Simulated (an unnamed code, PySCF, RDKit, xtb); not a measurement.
**C5H10FN: ranking a sample of isomers**

Which of a sample of isomers of C5H10FN is the most stable in the gas at 298.15 K, and what are its properties? The sample is small against all isomers, and the most stable one of this formula need not be in it.

Plan: many cheap relaxations first (GFN2-xTB), then density-functional screening, relaxation at r2SCAN-D4/def2-SVP, vibrations (at GFN2-xTB) and a final energy. The numbers are computed, not measured.

## Step 1: Candidates

Isomers were taken from a list of plausible structures; this is a sample, not all of them. That gives 14 candidates.

```csv
label,SMILES,spin
c029,C=C(CF)CCN,singlet
c143,CC(C)[C@H](F)C=N,singlet
c160,N[C@@H]1CCC[C@H]1F,singlet
c208,CCCC(=N)CF,singlet
c244,N[C@@H]1CC[C@@H]1CF,singlet
c264,C[C@@H]1NCC[C@H]1F,singlet
c293,C=NC[C@H](C)CF,singlet
c298,FC[C@@H]1CCNC1,singlet
c329,CCC(=N)CCF,singlet
c421,CC(C)=NCCF,singlet
c622,C[C@@H]1[C@H](N)C[C@H]1F,singlet
c769,C/C(F)=C(\C)CN,singlet
c915,CCN(C)/C=C\F,singlet
c928,C=NC(C)(C)CF,singlet
```

Candidates are built by distance geometry, with a force field where one applies, in up to four conformers (letters a to d).

## Step 2: First filter: tight binding

All 45 starts are relaxed the same way. One of them, c208c (taken from a list of plausible isomers, embedded by distance geometry and MMFF94), in full:

start.xyz reads:

```xyz
17
c208c
C      0.017895     1.684912     1.069580
C     -1.037206     0.703874     0.601472
C     -0.732588     0.100964    -0.778986
C      0.464009    -0.823186    -0.732788
C      0.302493    -2.198592    -0.018842
F     -0.981073    -2.696568    -0.226421
N      1.610279    -0.499787    -1.167226
H      0.982737     1.229214     1.205122
H     -0.291371     2.162408     1.996511
H      0.181085     2.496345     0.319280
H     -2.012004     1.266948     0.553669
H     -1.169619    -0.031396     1.347809
H     -0.570340     0.919200    -1.514785
H     -1.605245    -0.462392    -1.090211
H      1.527175     0.462183    -1.584124
H      1.043912    -2.864390    -0.428497
H      0.407916    -2.041115     0.998890
```

Launch:

```sh
$ xtb start.xyz --gfn 2 --opt
```

Log, cut to the lines that bear on the results:

```text
* xtb version 6.7.1
[...]
          :  # basis functions                  38          :
[...]
          :  # electrons                        42          :
[...]
          :  Hamiltonian                  GFN2-xTB          :
[...]
          :  net charge                          0          :
          :  unpaired electrons                  0          :
[...]
   *** convergence criteria satisfied after 10 iterations ***
[...]
   *** GEOMETRY OPTIMIZATION CONVERGED AFTER 17 ITERATIONS ***
[...]
   *** convergence criteria satisfied after 3 iterations ***
[...]
         ::                     SUMMARY                     ::
         :::::::::::::::::::::::::::::::::::::::::::::::::::::
         :: total energy             -23.434674308345 Eh    ::
         :: gradient norm              0.000609452551 Eh/a0 ::
         :: HOMO-LUMO gap              3.789380974901 eV    ::
         ::.................................................::
         :: SCC energy               -23.715151218850 Eh    ::
         :: -> isotropic ES            0.026363320112 Eh    ::
         :: -> anisotropic ES          0.002932470794 Eh    ::
         :: -> anisotropic XC          0.011416135452 Eh    ::
         :: -> dispersion             -0.010355726417 Eh    ::
         :: repulsion energy           0.280476910505 Eh    ::
         :: add. restraining           0.000000000000 Eh    ::
         :: total charge              -0.000000000000 e     ::
         :::::::::::::::::::::::::::::::::::::::::::::::::::::
[...]
        21        2.0000           -0.3838269             -10.4445 (HOMO)
        22                         -0.2445697              -6.6551 (LUMO)
[...]
          | TOTAL ENERGY              -23.434674308345 Eh   |
          | GRADIENT NORM               0.000609452551 Eh/α |
          | HOMO-LUMO GAP               3.789380974901 eV   |
           -------------------------------------------------
[...]
```

## Step 3: Distinct minima at GFN2-xTB

45 of the 45 relaxations converged; 3 ended on a minimum already found. 42 distinct structures remain, the lowest 22 here:

| label | start | SMILES after | spin | energy (kcal/mol) |
| --- | --- | --- | --- | --- |
| c264b | drawn | C[C@@H]1NCC[C@H]1F | singlet | 0.0 |
| c264a | drawn | C[C@@H]1NCC[C@H]1F | singlet | 1.1 |
| c160b | drawn | N[C@@H]1CCC[C@H]1F | singlet | 2.5 |
| c160a | drawn | N[C@@H]1CCC[C@H]1F | singlet | 2.9 |
| c298c | drawn | FC[C@@H]1CCNC1 | singlet | 3.8 |
| c298b | drawn | FC[C@@H]1CCNC1 | singlet | 5.4 |
| c298a | drawn | FC[C@@H]1CCNC1 | singlet | 5.6 |
| c421a | drawn | CC(C)=NCCF | singlet | 13.9 |
| c421b | drawn | CC(C)=NCCF | singlet | 14.4 |
| c421c | drawn | CC(C)=NCCF | singlet | 14.7 |
| c421d | drawn | CC(C)=NCCF | singlet | 16.5 |
| c622a | drawn | C[C@@H]1[C@H](N)C[C@H]1F | singlet | 17.3 |
| c329b | drawn | CCC(=N)CCF | singlet | 19.4 |
| c244b | drawn | N[C@@H]1CC[C@@H]1CF | singlet | 19.6 |
| c244c | drawn | N[C@@H]1CC[C@@H]1CF | singlet | 19.7 |
| c244a | drawn | N[C@@H]1CC[C@@H]1CF | singlet | 20.4 |
| c329c | drawn | CCC(=N)CCF | singlet | 20.5 |
| c329a | drawn | CCC(=N)CCF | singlet | 20.5 |
| c915a | drawn | CCN(C)/C=C\F | singlet | 20.6 |
| c915c | drawn | CCN(C)/C=C\F | singlet | 20.9 |
| c208c | drawn | CCCC(=N)CF | singlet | 21.2 |
| c208a | drawn | CCCC(=N)CF | singlet | 21.3 |

## Step 4: Screening with a density functional

A choice of the minima (the low ones first, few conformers of a pattern, up to a cap) and the lowest that fell apart get a single point at r2SCAN-D4/def2-SVP on the tight-binding geometry, and one at HF/STO-3G for comparison. The lowest singlets are also tried as triplets at the same geometry (label ending in t). Within 30 kcal/mol but not screened, among others: c298a, c421c, c421d, c244a, c329a, c208a, c329d, c208d, c208b, c928a and 12 more. The first, c264b:

input.yaml reads:

```yaml
crystal:
  periodic: [false, false, false]
  atoms:
    - {symbol: C, position_ang: [-1.019988, -1.123707, -0.943197]}
    - {symbol: C, position_ang: [-1.092747, 0.097529, -0.043148]}
    - {symbol: C, position_ang: [-1.639095, 2.338576, 0.052330]}
    - {symbol: C, position_ang: [-0.102947, 2.339163, -0.056464]}
    - {symbol: C, position_ang: [0.257177, 0.857979, 0.091525]}
    - {symbol: F, position_ang: [0.814973, 0.610924, 1.330464]}
    - {symbol: N, position_ang: [-2.073705, 1.069736, -0.506614]}
    - {symbol: H, position_ang: [-1.999934, -1.588980, -1.009354]}
    - {symbol: H, position_ang: [-0.699441, -0.842328, -1.945318]}
    - {symbol: H, position_ang: [-0.314837, -1.846097, -0.540482]}
    - {symbol: H, position_ang: [-1.388867, -0.206520, 0.968917]}
    - {symbol: H, position_ang: [-2.046169, 1.114961, -1.522299]}
    - {symbol: H, position_ang: [-1.938319, 2.358219, 1.104114]}
    - {symbol: H, position_ang: [-2.107798, 3.174836, -0.463621]}
    - {symbol: H, position_ang: [0.375549, 2.934114, 0.718041]}
    - {symbol: H, position_ang: [0.212601, 2.708226, -1.032722]}
    - {symbol: H, position_ang: [1.003292, 0.522718, -0.636702]}
basis:
  gaussian:
    orbitals: def2-SVP
hamiltonian:
  xc: r2scan
  dispersion: d4
scf:
  lower_state_search: "off"
```

Launch:

```sh
$ dft run input.yaml --threads 4 --pin off --max-ram 7830MiB --events-out events.jsonl --progress --plain --runs-dir runs
```

Log, cut to the lines that bear on the results:

```text
Warning: RAYON_NUM_THREADS=4 ignored (pool sized by the plan → 4); use --threads N
Functional definition: r2SCAN
  name "r2SCAN"
[...]
1690 factors; their error is unknown
[...]
mean field -9542.40080671 eV, -350.6767615749 hartree, gradient 8.3e-6 eV, S^2 0.000000; 0 other end points of the search recorded, 0 dependent functions left out
reference -9542.40081737 eV, -350.6767619668 hartree; 28, 28 occupied and 120, 120 virtual orbitals, 1690 factors
Total energy: -9542.49928576 eV, -350.6803806135 hartree
Checks for a lower state left out: stability, starts, cluster_reference, orbital_swaps, neighbouring_geometries, increment
```

Wall time 2 s (4 threads of Arm Neoverse V1, shared host); peak memory 0.2 GiB.

Relative energies in kcal/mol, each column from its lowest structure that stays in one piece:

| label | SMILES | spin | GFN2-xTB | HF/STO-3G | r2SCAN-D4/def2-SVP |
| --- | --- | --- | --- | --- | --- |
| c160a | N[C@@H]1CCC[C@H]1F | singlet | 2.9 | 1.6 | 0.0 |
| c160b | N[C@@H]1CCC[C@H]1F | singlet | 2.5 | 1.5 | 0.1 |
| c264a | C[C@@H]1NCC[C@H]1F | singlet | 1.1 | 0.7 | 2.6 |
| c264b | C[C@@H]1NCC[C@H]1F | singlet | 0.0 | 0.0 | 3.4 |
| c298b | FC[C@@H]1CCNC1 | singlet | 5.4 | 5.5 | 8.4 |
| c298c | FC[C@@H]1CCNC1 | singlet | 3.8 | 4.9 | 8.6 |
| c329b | CCC(=N)CCF | singlet | 19.4 | 34.3 | 9.9 |
| c208c | CCCC(=N)CF | singlet | 21.2 | 35.8 | 11.4 |
| c329c | CCC(=N)CCF | singlet | 20.5 | 35.5 | 12.3 |
| c421b | CC(C)=NCCF | singlet | 14.4 | 34.5 | 12.5 |
| c421a | CC(C)=NCCF | singlet | 13.9 | 34.1 | 13.2 |
| c622a | C[C@@H]1[C@H](N)C[C@H]1F | singlet | 17.3 | 22.7 | 17.2 |
| c244c | N[C@@H]1CC[C@@H]1CF | singlet | 19.7 | 27.2 | 20.6 |
| c244b | N[C@@H]1CC[C@@H]1CF | singlet | 19.6 | 27.9 | 22.7 |
| c915c | CCN(C)/C=C\F | singlet | 20.9 | 47.8 | 24.2 |
| c915a | CCN(C)/C=C\F | singlet | 20.6 | 47.4 | 24.5 |
| c264at | C[C@@H]1NCC[C@H]1F | triplet | – | – | 143.5 |
| c160at | N[C@@H]1CCC[C@H]1F | triplet | – | – | 149.4 |

## Step 5: Refinement at r2SCAN-D4/def2-SVP

6 candidates are relaxed at r2SCAN-D4/def2-SVP (chosen among the lowest in one piece, one conformer a pattern). The first, c160a:

input.yaml reads:

```yaml
crystal:
  periodic: [false, false, false]
  atoms:
    - symbol: C
      position_ang: [-0.756838, -0.158555, -0.309979]
    - symbol: C
      position_ang: [-2.069980, 0.632932, -0.315026]
    - symbol: C
      position_ang: [-1.609679, 2.080688, -0.453402]
    - symbol: C
      position_ang: [-0.416517, 2.152084, 0.495761]
    - symbol: C
      position_ang: [0.265637, 0.787974, 0.354777]
    - symbol: F
      position_ang: [0.638850, 0.301520, 1.593377]
    - symbol: "N"
      position_ang: [-0.333697, -0.422480, -1.676975]
    - symbol: H
      position_ang: [0.540010, -0.938215, -1.685445]
    - symbol: H
      position_ang: [-1.028379, -0.984654, -2.156742]
    - symbol: H
      position_ang: [-0.844911, -1.075187, 0.297739]
    - symbol: H
      position_ang: [-2.588704, 0.491431, 0.633747]
    - symbol: H
      position_ang: [-2.725497, 0.320575, -1.125862]
    - symbol: H
      position_ang: [-2.387393, 2.798697, -0.200062]
    - symbol: H
      position_ang: [-1.280162, 2.257045, -1.477138]
    - symbol: H
      position_ang: [-0.758117, 2.254575, 1.526979]
    - symbol: H
      position_ang: [0.258099, 2.975284, 0.270540]
    - symbol: H
      position_ang: [1.185418, 0.836281, -0.237045]
basis:
  gaussian:
    orbitals: def2-SVP
hamiltonian:
  xc: r2scan
  dispersion: d4
scf:
  lower_state_search: "off"
relax:
  f_tol: 0.006
```

Launch:

```sh
$ dft run input.yaml --threads 4 --pin off --max-ram 7830MiB --events-out events.jsonl --progress --plain --runs-dir runs
```

Log:

```text
Warning: RAYON_NUM_THREADS=4 ignored (pool sized by the plan → 4); use --threads N
The last accepted step is kept in runs//last_step.txt (removed where the run ends without a failure and the disk answers)
[... 2 set-up lines as earlier in the session ...]
  parameter k0 = 0.174
  parameter k1 = 0.065
  parameter a1 = 4.9479
  exchange = r2scan_x(k0 = k0, k1 = k1, a1 = a1)
  correlation = r2scan_c
these checks for a lower state are left out or cut short: stability, starts, cluster_reference, orbital_swaps, neighbouring_geometries, increment
1690 factors; their error is unknown
mean field evaluation 1: about -9530.8961 eV, gradient 7.0e1 eV
mean field evaluation 2: about -9518.8823 eV, gradient 1.0e2 eV
mean field evaluation 4: about -9542.6026 eV, gradient 5.1e0 eV
mean field evaluation 8: about -9542.6535 eV, gradient 1.1e-1 eV
mean field evaluation 16: about -9542.5454 eV, gradient 7.1e-4 eV
mean field -9542.54540727 eV, -350.6820755476 hartree, gradient 3.6e-6 eV, S^2 0.000000; 0 other end points of the search recorded, 0 dependent functions left out
the calculation of the forces begins
reference -9542.54541786 eV, -350.6820759366 hartree; 28, 28 occupied and 120, 120 virtual orbitals, 1690 factors
relax step   1: F+E_penalty+E_count = -9542.64520959 eV  Δ(F+E_penalty+E_count) = +0.000e0 eV  max|allowed force component| = 5.205e-1 eV/Å  Δτ_max = 0.0000 Å  (19 SCF iters, accepted)
these checks for a lower state are left out or cut short: stability, starts, cluster_reference, orbital_swaps, neighbouring_geometries, increment
1690 factors; their error is unknown
mean field -9542.58624671 eV, -350.6835763695 hartree, gradient 2.6e-6 eV, S^2 0.000000; 0 other end points of the search recorded, 0 dependent functions left out
the calculation of the forces begins
reference -9542.58625733 eV, -350.6835767595 hartree; 28, 28 occupied and 120, 120 virtual orbitals, 1690 factors
relax step   2: F+E_penalty+E_count = -9542.68600532 eV  Δ(F+E_penalty+E_count) = -4.080e-2 eV  max|allowed force component| = 2.288e-1 eV/Å  Δτ_max = 0.0366 Å  (20 SCF iters, accepted)
these checks for a lower state are left out or cut short: stability, starts, cluster_reference, orbital_swaps, neighbouring_geometries, increment
1690 factors; their error is unknown
mean field evaluation 32: about -9542.6787 eV, gradient 2.1e0 eV
mean field -9542.59281192 eV, -350.6838176365 hartree, gradient 2.6e-6 eV, S^2 0.000000; 0 other end points of the search recorded, 0 dependent functions left out
the calculation of the forces begins
reference -9542.59282255 eV, -350.6838180271 hartree; 28, 28 occupied and 120, 120 virtual orbitals, 1690 factors
relax step   3: F+E_penalty+E_count = -9542.69261174 eV  Δ(F+E_penalty+E_count) = -6.606e-3 eV  max|allowed force component| = 4.226e-2 eV/Å  Δτ_max = 0.0403 Å  (19 SCF iters, accepted)
[... from here on, the SCF cycles and remarks between the steps are left out ...]
relax step   4: F+E_penalty+E_count = -9542.69875587 eV  Δ(F+E_penalty+E_count) = -6.144e-3 eV  max|allowed force component| = 1.091e-1 eV/Å  Δτ_max = 0.0991 Å  (18 SCF iters, accepted)
relax step   5: F+E_penalty+E_count = -9542.70514758 eV  Δ(F+E_penalty+E_count) = -6.392e-3 eV  max|allowed force component| = 3.548e-1 eV/Å  Δτ_max = 0.1951 Å  (18 SCF iters, accepted)
relax step   6: F+E_penalty+E_count = -9542.71374331 eV  Δ(F+E_penalty+E_count) = -8.596e-3 eV  max|allowed force component| = 2.427e-1 eV/Å  Δτ_max = 0.0321 Å  (20 SCF iters, accepted)
relax step   7: F+E_penalty+E_count = -9542.73318452 eV  Δ(F+E_penalty+E_count) = -1.944e-2 eV  max|allowed force component| = 6.338e-2 eV/Å  Δτ_max = 0.1811 Å  (18 SCF iters, accepted)
relax step   8: F+E_penalty+E_count = -9542.74139175 eV  Δ(F+E_penalty+E_count) = -8.207e-3 eV  max|allowed force component| = 3.512e-1 eV/Å  Δτ_max = 0.1950 Å  (18 SCF iters, accepted)
relax step   9: F+E_penalty+E_count = -9542.74986271 eV  Δ(F+E_penalty+E_count) = -8.471e-3 eV  max|allowed force component| = 1.954e-1 eV/Å  Δτ_max = 0.0199 Å  (20 SCF iters, accepted)
relax step  10: F+E_penalty+E_count = -9542.75727446 eV  Δ(F+E_penalty+E_count) = -7.412e-3 eV  max|allowed force component| = 3.392e-2 eV/Å  Δτ_max = 0.0984 Å  (18 SCF iters, accepted)
relax step  11: F+E_penalty+E_count = -9542.75816949 eV  Δ(F+E_penalty+E_count) = -8.950e-4 eV  max|allowed force component| = 2.538e-1 eV/Å  Δτ_max = 0.1861 Å  (18 SCF iters, accepted)
relax step  12: F+E_penalty+E_count = -9542.76227078 eV  Δ(F+E_penalty+E_count) = -4.101e-3 eV  max|allowed force component| = 4.970e-2 eV/Å  Δτ_max = 0.0542 Å  (19 SCF iters, accepted)
relax step  13: F+E_penalty+E_count = -9542.76284635 eV  Δ(F+E_penalty+E_count) = -5.756e-4 eV  max|allowed force component| = 4.733e-2 eV/Å  Δτ_max = 0.0292 Å  (19 SCF iters, accepted)
relax step  14: F+E_penalty+E_count = -9542.76313694 eV  Δ(F+E_penalty+E_count) = -2.906e-4 eV  max|allowed force component| = 2.522e-2 eV/Å  Δτ_max = 0.0298 Å  (19 SCF iters, accepted)
relax step  15: F+E_penalty+E_count = -9542.76319106 eV  Δ(F+E_penalty+E_count) = -5.412e-5 eV  max|allowed force component| = 8.517e-3 eV/Å  Δτ_max = 0.0128 Å  (20 SCF iters, accepted)
these checks for a lower state are left out or cut short: stability, starts, cluster_reference, orbital_swaps, neighbouring_geometries, increment
1690 factors; their error is unknown
mean field evaluation 128: about -9542.6620 eV, gradient 1.7e-6 eV
mean field -9542.66204348 eV, -350.6863618494 hartree, gradient 2.5e-6 eV, S^2 0.000000; 0 other end points of the search recorded, 0 dependent functions left out
the calculation of the forces begins
reference -9542.66205427 eV, -350.6863622457 hartree; 28, 28 occupied and 120, 120 virtual orbitals, 1690 factors
relax step  16: F+E_penalty+E_count = -9542.76319908 eV  Δ(F+E_penalty+E_count) = -8.024e-6 eV  max|allowed force component| = 3.858e-3 eV/Å  Δτ_max = 0.0014 Å  (21 SCF iters, accepted)
Total energy: -9542.76320987 eV, -350.6900796454 hartree
Atom 0 at    -0.721192    -0.195761    -0.336396 Å, force    -0.002227    -0.001585     0.003674 eV/Å
Atom 1 at    -2.068981     0.525055    -0.240297 Å, force     0.000503    -0.000205    -0.002250 eV/Å
Atom 2 at    -1.704712     2.017741    -0.354196 Å, force    -0.000398     0.000834     0.000528 eV/Å
Atom 3 at    -0.265602     2.123551     0.212933 Å, force     0.000167     0.000143     0.000780 eV/Å
Atom 4 at     0.153812     0.692902     0.550978 Å, force     0.003858     0.000169    -0.001865 eV/Å
Atom 5 at    -0.170772     0.414371     1.879993 Å, force    -0.000810    -0.000155    -0.001050 eV/Å
Atom 6 at    -0.208704    -0.117071    -1.698619 Å, force     0.000500     0.001918    -0.001585 eV/Å
Atom 7 at     0.670282    -0.629530    -1.776401 Å, force     0.000119    -0.000508     0.000685 eV/Å
Atom 8 at    -0.858625    -0.570613    -2.340711 Å, force    -0.000306    -0.000223     0.001293 eV/Å
Atom 9 at    -0.768008    -1.221435     0.088691 Å, force     0.000571     0.000243    -0.000669 eV/Å
Atom 10 at    -2.504847     0.306564     0.747578 Å, force     0.000146     0.000581    -0.000087 eV/Å
Atom 11 at    -2.788053     0.186715    -1.004947 Å, force    -0.000456    -0.000057     0.000130 eV/Å
Atom 12 at    -2.420305     2.656777     0.185555 Å, force    -0.000201    -0.000035    -0.000120 eV/Å
Atom 13 at    -1.716614     2.331305    -1.408526 Å, force    -0.000106    -0.000287     0.000336 eV/Å
Atom 14 at    -0.200464     2.734560     1.126477 Å, force    -0.000237    -0.000475    -0.001032 eV/Å
Atom 15 at     0.425122     2.552657    -0.527468 Å, force    -0.000478    -0.000694     0.000970 eV/Å
Atom 16 at     1.235802     0.502206     0.430599 Å, force    -0.000645     0.000336     0.000264 eV/Å
Dipole moment:     0.024970    -0.180612    -0.360209 e Å
Checks for a lower state left out: stability, starts, cluster_reference, orbital_swaps, neighbouring_geometries, increment
```

It took 38 s on 4 threads of Arm Neoverse V1, shared host; peak memory 0.21 GiB.

Energy change by step (eV): 0.0000, -0.0408, -0.0474, -0.0535, -0.0599, -0.0685, -0.0880, -0.0962, -0.1047, -0.1121, -0.1130, -0.1171, -0.1176, -0.1179, -0.1180, -0.1180.

After the run. Some bond lengths: C1–C2 1.531 Å, C2–C3 1.541 Å, C3–C4 1.550 Å, C1–C5 1.531 Å, C4–C5 1.529 Å, C5–F6 1.396 Å, C1–N7 1.458 Å, N7–H8 1.020 Å, N7–H9 1.020 Å, C1–H10 1.111 Å, C2–H11 1.102 Å, C2–H12 1.103 Å, C3–H13 1.101 Å, C3–H14 1.100 Å, C4–H15 1.101 Å, C4–H16 1.100 Å. Some angles: C1–C2–C3 104.1°, C2–C1–C5 101.2°, C2–C1–N7 110.0°, C5–C1–N7 108.0°, C2–C3–C4 105.0°, C3–C4–C5 105.8°, C1–C5–C4 105.0°, C1–C5–F6 107.6°, C4–C5–F6 109.5°, C1–C2–H11 108.1°.

(Part 1 of 3 ends here.)
